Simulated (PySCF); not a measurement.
# CH₇NSSi: core binding energies at several levels of theory, part 4 of 4

PySCF 2.14.0. Atoms count from 0. Earlier steps stand in the parts before.

**10. Core holes by ΔSCF: SCAN, non-relativistic**

The job: settings as JSON, then the geometry in Å.

```
{"job": {"kind": "xps", "x2c": false}, "charge": 0, "multiplicity": 1}
C     -2.141212    -0.205876    -0.026211
S     -0.771343     0.718428     0.739217
Si     0.901858    -0.242613    -0.216467
N      2.354509     0.665751    -0.051785
H     -2.042710    -0.234811    -1.121648
H     -2.205440    -1.231682     0.364038
H     -3.068870     0.324230     0.228032
H      1.171209    -1.587081     0.377030
H      0.529622    -0.397565    -1.657412
H      2.908449     0.560316     0.790406
H      2.401665     1.617016    -0.400148
```

Method: delta-SCF UKS SCAN, pcX-2 on the ionised atom, pcseg-1 elsewhere, non-relativistic.

The log of the run:

```text
ground state, core basis on atom 0 (C), 130 functions
  cycle   1  E = -784.67595608  |g| = 5.10e-01
  cycle   2  E = -784.60136665  |g| = 7.45e-01
  cycle   3  E = -784.73635630  |g| = 7.67e-02
  cycle   4  E = -784.73778009  |g| = 3.23e-02
  cycle   5  E = -784.73805445  |g| = 9.76e-03
  cycle   6  E = -784.73808012  |g| = 2.90e-03
  cycle   7  E = -784.73808076  |g| = 1.02e-03
  cycle   8  E = -784.73808131  |g| = 3.87e-04
  E(ground) = -784.78992846 Eh
hole in C 1s of atom 0
  cycle   1  E = -773.46484540  |g| = 1.50e+00
  cycle   2  E = -771.33098518  |g| = 2.30e+00
  cycle   3  E = -773.66214260  |g| = 8.29e-01
  cycle   4  E = -773.99399505  |g| = 3.07e-01
  cycle   5  E = -774.03146568  |g| = 1.07e-01
  cycle   6  E = -774.03618864  |g| = 2.64e-02
  cycle   7  E = -774.03659374  |g| = 7.53e-03
  cycle   8  E = -774.03663762  |g| = 2.98e-03
  cycle   9  E = -774.03664493  |g| = 1.38e-03
  cycle  10  E = -774.03664740  |g| = 7.87e-04
  cycle  11  E = -774.03664757  |g| = 2.77e-04
  E(ion) = -774.08900772 Eh   <S^2> = 0.7743   hole on atom = 1.000   binding energy = 291.187 eV
ground state, core basis on atom 1 (S), 141 functions
  cycle   1  E = -784.76670618  |g| = 5.02e-02
  cycle   2  E = -784.76627449  |g| = 5.88e-02
  cycle   3  E = -784.76706076  |g| = 9.27e-03
  cycle   4  E = -784.76708353  |g| = 3.20e-03
  cycle   5  E = -784.76708697  |g| = 1.05e-03
  cycle   6  E = -784.76708698  |g| = 1.05e-04
  E(ground) = -784.80656900 Eh
hole in S 1s of atom 1
  cycle   1  E = -692.84428864  |g| = 5.04e+00
  cycle   2  E = -691.25677772  |g| = 2.55e+00
  cycle   3  E = -682.71346673  |g| = 3.40e+00
  cycle   4  E = -693.93709074  |g| = 5.04e-01
  cycle   5  E = -694.04054240  |g| = 1.45e-01
  cycle   6  E = -694.05308016  |g| = 8.42e-02
  cycle   7  E = -694.05531069  |g| = 3.63e-02
  cycle   8  E = -694.05596368  |g| = 8.57e-03
  cycle   9  E = -694.05600503  |g| = 2.28e-03
  cycle  10  E = -694.05600782  |g| = 5.78e-04
  cycle  11  E = -694.05600717  |g| = 1.87e-04
  E(ion) = -694.08604264 Eh   <S^2> = 0.7515   hole on atom = 1.000   binding energy = 2468.631 eV
hole in S 2p of atom 1
  cycle   1  E = -778.10973622  |g| = 1.53e+00
  cycle   2  E = -777.87647800  |g| = 1.37e+00
  cycle   3  E = -778.45811459  |g| = 4.25e-01
  cycle   4  E = -778.54010222  |g| = 1.80e-01
  cycle   5  E = -778.55241352  |g| = 6.88e-02
  cycle   6  E = -778.55478545  |g| = 1.67e-02
  cycle   7  E = -778.55489847  |g| = 9.33e-03
  cycle   8  E = -778.55494565  |g| = 1.61e-03
  cycle   9  E = -778.55494814  |g| = 1.08e-03
  cycle  10  E = -778.55494804  |g| = 3.95e-04
  E(ion) = -778.60111184 Eh   <S^2> = 0.7534   hole on atom = 1.001   binding energy = 168.859 eV
  2p3/2 = 168.613 eV   2p1/2 = 169.842 eV
ground state, core basis on atom 2 (Si), 141 functions
  cycle   1  E = -784.78032280  |g| = 3.29e-02
  cycle   2  E = -784.78022872  |g| = 3.13e-02
  cycle   3  E = -784.78045809  |g| = 1.02e-02
  cycle   4  E = -784.78048711  |g| = 3.12e-03
  cycle   5  E = -784.78048996  |g| = 5.46e-04
  cycle   6  E = -784.78048867  |g| = 1.60e-04
  E(ground) = -784.79143879 Eh
hole in Si 1s of atom 2
  cycle   1  E = -716.00308502  |g| = 4.32e+00
  cycle   2  E = -715.72839838  |g| = 2.29e+00
  cycle   3  E = -716.33914905  |g| = 1.01e+00
  cycle   4  E = -716.97048293  |g| = 3.60e-01
  cycle   5  E = -717.04859615  |g| = 9.34e-02
  cycle   6  E = -717.05329566  |g| = 3.44e-02
  cycle   7  E = -717.05399674  |g| = 1.41e-02
  cycle   8  E = -717.05409619  |g| = 5.59e-03
  cycle   9  E = -717.05411075  |g| = 1.55e-03
  cycle  10  E = -717.05411290  |g| = 5.41e-04
  cycle  11  E = -717.05411180  |g| = 3.69e-04
  E(ion) = -717.07310263 Eh   <S^2> = 0.7525   hole on atom = 1.000   binding energy = 1842.710 eV
hole in Si 2p of atom 2
  cycle   1  E = -780.49768005  |g| = 1.23e+00
  cycle   2  E = -780.10449768  |g| = 1.30e+00
  cycle   3  E = -780.69942712  |g| = 4.22e-01
  cycle   4  E = -780.81382807  |g| = 1.14e-01
  cycle   5  E = -780.82119057  |g| = 3.97e-02
  cycle   6  E = -780.82210773  |g| = 1.35e-02
  cycle   7  E = -780.82219789  |g| = 6.37e-03
  cycle   8  E = -780.82221656  |g| = 1.41e-03
  cycle   9  E = -780.82221843  |g| = 5.31e-04
  cycle  10  E = -780.82221778  |g| = 2.59e-04
  E(ion) = -780.84516565 Eh   <S^2> = 0.7520   hole on atom = 1.003   binding energy = 107.384 eV
  2p3/2 = 107.196 eV   2p1/2 = 107.814 eV
ground state, core basis on atom 3 (N), 130 functions
  cycle   1  E = -784.75189873  |g| = 5.06e-02
  cycle   2  E = -784.75178892  |g| = 3.38e-02
  cycle   3  E = -784.75191885  |g| = 2.41e-02
  cycle   4  E = -784.75204137  |g| = 3.67e-03
  cycle   5  E = -784.75204619  |g| = 7.89e-04
  cycle   6  E = -784.75204410  |g| = 1.33e-04
  E(ground) = -784.80235617 Eh
hole in N 1s of atom 3
  cycle   1  E = -769.18289398  |g| = 1.85e+00
  cycle   2  E = -767.17302558  |g| = 2.36e+00
  cycle   3  E = -769.58854041  |g| = 6.95e-01
  cycle   4  E = -769.82394834  |g| = 2.98e-01
  cycle   5  E = -769.87458385  |g| = 1.13e-01
  cycle   6  E = -769.88150977  |g| = 2.75e-02
  cycle   7  E = -769.88206330  |g| = 8.14e-03
  cycle   8  E = -769.88210688  |g| = 1.89e-03
  cycle   9  E = -769.88210785  |g| = 1.30e-03
  cycle  10  E = -769.88210871  |g| = 4.09e-04
  E(ion) = -769.93163579 Eh   <S^2> = 0.7642   hole on atom = 1.000   binding energy = 404.653 eV
```

Run time: 22 s. Hardware: 1 thread of Arm Neoverse V2, shared host; peak memory 0.53 GiB.

Binding energies by hole, beside the orbital energy of the ground state; the difference holds orbital relaxation and, for a density functional, its self-interaction error:

| hole | stands for | environment | ΔSCF (eV; 2p as the shell's mean) | −ε (eV) | ⟨S²⟩ |
| --- | --- | --- | --- | --- | --- |
| C1s on C0 | C0 | methyl carbon bonded to S | 291.19 | 274.4 | 0.774 |
| S1s on S1 | S1 | sulfur bonded to C, Si | 2468.63 | 2407.0 | 0.752 |
| S2p on S1 | S1 | sulfur bonded to C, Si | 169.02 | 157.6 | 0.753 |
| Si1s on Si2 | Si2 | silicon bonded to N, S, 2 H | 1842.71 | 1789.7 | 0.752 |
| Si2p on Si2 | Si2 | silicon bonded to N, S, 2 H | 107.40 | 96.7 | 0.752 |
| N1s on N3 | N3 | nitrogen bonded to Si, 2 H | 404.65 | 385.6 | 0.764 |

With the spin-orbit splitting: S1 2p3/2 168.61, 2p1/2 169.84 eV; Si2 2p3/2 107.20, 2p1/2 107.81 eV. The table gives each 2p level as the mean over the whole 2p shell (two parts 2p3/2, one part 2p1/2), which differs a little from the single hole in the log.

**11. What came out**

What follows sums up all 4 parts.

```
                                           quantity                  value
                                        point group                     C1
               rotational constants (main isotopes)  11.17, 2.31, 2.02 GHz
                   C1s binding energies, SCAN/pcX-2           C0 291.28 eV
                   S1s binding energies, SCAN/pcX-2          S1 2476.35 eV
                   S2p binding energies, SCAN/pcX-2           S1 168.99 eV
                  Si1s binding energies, SCAN/pcX-2         Si2 1847.06 eV
                  Si2p binding energies, SCAN/pcX-2          Si2 107.35 eV
                   N1s binding energies, SCAN/pcX-2           N3 404.86 eV
                  C1s binding energies, B3LYP/pcX-2           C0 291.33 eV
                  S1s binding energies, B3LYP/pcX-2          S1 2474.23 eV
                  S2p binding energies, B3LYP/pcX-2           S1 168.68 eV
                 Si1s binding energies, B3LYP/pcX-2         Si2 1845.72 eV
                 Si2p binding energies, B3LYP/pcX-2          Si2 107.32 eV
                  N1s binding energies, B3LYP/pcX-2           N3 404.78 eV
                   C1s binding energies, PBE0/pcX-2           C0 290.82 eV
                   S1s binding energies, PBE0/pcX-2          S1 2473.64 eV
                   S2p binding energies, PBE0/pcX-2           S1 168.52 eV
                  Si1s binding energies, PBE0/pcX-2         Si2 1844.88 eV
                  Si2p binding energies, PBE0/pcX-2          Si2 106.99 eV
                   N1s binding energies, PBE0/pcX-2           N3 404.30 eV
                    C1s binding energies, PBE/pcX-2           C0 290.39 eV
                    S1s binding energies, PBE/pcX-2          S1 2472.28 eV
                    S2p binding energies, PBE/pcX-2           S1 168.12 eV
                   Si1s binding energies, PBE/pcX-2         Si2 1843.66 eV
                   Si2p binding energies, PBE/pcX-2          Si2 106.60 eV
                    N1s binding energies, PBE/pcX-2           N3 403.97 eV
                     C1s binding energies, HF/pcX-2           C0 291.19 eV
                     S1s binding energies, HF/pcX-2          S1 2477.22 eV
                     S2p binding energies, HF/pcX-2           S1 168.37 eV
                    Si1s binding energies, HF/pcX-2         Si2 1848.12 eV
                    Si2p binding energies, HF/pcX-2          Si2 106.95 eV
                     N1s binding energies, HF/pcX-2           N3 404.48 eV
                   C1s binding energies, SCAN/pcX-1           C0 291.28 eV
                   S1s binding energies, SCAN/pcX-1          S1 2476.37 eV
                   S2p binding energies, SCAN/pcX-1           S1 169.12 eV
                  Si1s binding energies, SCAN/pcX-1         Si2 1847.18 eV
                  Si2p binding energies, SCAN/pcX-1          Si2 107.58 eV
                   N1s binding energies, SCAN/pcX-1           N3 404.88 eV
               C1s binding energies, SCAN/def2-TZVP           C0 291.68 eV
               S1s binding energies, SCAN/def2-TZVP          S1 2480.51 eV
               S2p binding energies, SCAN/def2-TZVP           S1 169.44 eV
              Si1s binding energies, SCAN/def2-TZVP         Si2 1850.88 eV
              Si2p binding energies, SCAN/def2-TZVP          Si2 107.57 eV
               N1s binding energies, SCAN/def2-TZVP           N3 405.41 eV
 C1s binding energies, SCAN/pcX-2, non-relativistic           C0 291.19 eV
 S1s binding energies, SCAN/pcX-2, non-relativistic          S1 2468.63 eV
 S2p binding energies, SCAN/pcX-2, non-relativistic           S1 169.02 eV
Si1s binding energies, SCAN/pcX-2, non-relativistic         Si2 1842.71 eV
Si2p binding energies, SCAN/pcX-2, non-relativistic          Si2 107.40 eV
 N1s binding energies, SCAN/pcX-2, non-relativistic           N3 404.65 eV
```

In words: Single values in the summary come from the first run of each kind that ended normally (SCAN/pcX-2), which need not be the best level. Relaxing lowered the energy by 0.312 eV in 28 steps; the close pair that moved most is Si2–H8, from 1.435 to 1.496 Å. No frequency check was run at this level, so the end point may be a saddle.
